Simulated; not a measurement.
# AlCd2: a trial structure relaxed

Where does AlCd2 go from the start given, MoSi2 (C11b) type (I4/mmm, No. 139)?

Program: an electronic-structure code. Level of theory: DFT PBE, scalar-relativistic, plane waves, PAW. These are calculated values, not measurements.

1 further run of the same task is left out (it didn't finish).

### 1 The structure to begin with

The structure is tetragonal, space group I4/mmm (No. 139). The conventional cell has a = 3.668 Å, b = 3.668 Å, c = 8.998 Å, α = 90.00°, β = 90.00°, γ = 90.00°. Al (site symmetry 4/mmm) has 10 Cd at 2.99 to 3.01 Å as nearest neighbours. Cd (site symmetry 4mm) has 5 Cd at 2.97 to 3.01 Å and 5 Al at 2.99 to 3.01 Å as nearest neighbours.

As a file:

```
CELL_PARAMETERS angstrom
-1.83395 1.83395 4.49890
1.83395 -1.83395 4.49890
1.83395 1.83395 -4.49890
ATOMIC_POSITIONS crystal
Al 0.00000 0.00000 0.00000
Cd 0.66500 0.66500 0.00000
Cd 0.33500 0.33500 0.00000
```

### 2 Quick check of gap, pressure and forces

input.yaml

```yaml
crystal:
  lattice:
    - [-1.8339478592, 1.8339478592, 4.498903342]
    - [1.8339478592, -1.8339478592, 4.498903342]
    - [1.8339478592, 1.8339478592, -4.498903342]
  atoms:
    - { symbol: Al, position: [0.0, 0.0, 0.0] }
    - { symbol: Cd, position: [0.665, 0.665, 0.0] }
    - { symbol: Cd, position: [0.335, 0.335, 0.0] }
basis:
  ecutwfc: 420
kpoints:
  mp_grid: { grid: [8, 8, 8] }
hamiltonian:
  xc: pbe
scf:
  occupations: { method: gaussian, width: 0.1 }
  lower_state_search: "off"
output:
  forces: true
  stress: true
  eigenvalues: true
```

Started as:

```
dft run input.yaml --threads 1 --pin off --max-ram 2560MiB --backend cpu --events-out ev --progress --plain --runs-dir out
```

The program printed, shortened:

```text
Warning: RAYON_NUM_THREADS=1 ignored (pool sized by the plan → 1); use --threads N
[...]
Pseudopotentials: kind: paw
Pseudopotential: Al, paw, valence charge 3, recommended cutoff 420 eV (normal), Al.paw
Pseudopotential: Cd, paw, valence charge 20, recommended cutoff 420 eV (normal), Cd.paw
Functional definition: PBE
[...]
Crystal: 3 atoms, lattice volume = 60.526 Å³
Basis set: ecut = 420 eV, 1203 PW (Γ), FFT grids on a1+a3, a2+a3, a3, exchange–correlation on 50×50×72 points (8 copies of the dense FFT grid, shifted against one another)
Bands: 26, of which v1, the nominal top of the filled ones, is band 22 counted from 1 (21 counted from 0)
Symmetry: 16 space group operations
[...]
SCF iter   6: F=-17045.865979 eV  HF=-17045.865979 eV  |F-HF|=7.05e-9  |Δ(HF+E_count)|=   8.70e-9  Δρ=3.64e-6  dr2=1.26e-8  ethr=2.27e-10  ⟨swp⟩=3.3  Hψ=5877  notcnv=0
[...]
SCF converged after 6 iterations
Free energy (F): -17045.865979 eV
[...]
E sigma→0 (E₀):  -17045.863333 eV
Entropy (-TS):   -0.005292 eV (-1.764 meV/atom)
Fermi energy:    12.840576 eV
[...]
--- Forces (eV/Å), atoms counted from 1 ---
  atom   1  Al     0.00000000     0.00000000     0.00000000
  atom   2  Cd     0.00000000     0.00000000    -0.06595043
  atom   3  Cd    -0.00000000    -0.00000000     0.06595043
[...]
--- Stress (GPa, compression-positive) ---
        4.684945       0.000000       0.000000
        0.000000       4.684945      -0.000000
       -0.000000       0.000000       1.898327
  P = ⅓ Tr σ = 3.7561 GPa (37.561 kbar)
--- Band table (eV; the first three rows and the last of 59) ---
[... band rows left out ...]
[...]
```

Wall time 2 s (1 thread of Intel Xeon 6975P-C (Granite Rapids), shared host); peak memory 0.41 GiB.

Read-out: pressure 3.8 GPa, largest force 0.07 eV/Å, gap on this mesh none (metal). The gap decides the next run's mesh: 18×18×18 points.

(Part 1 of 3 ends here.)
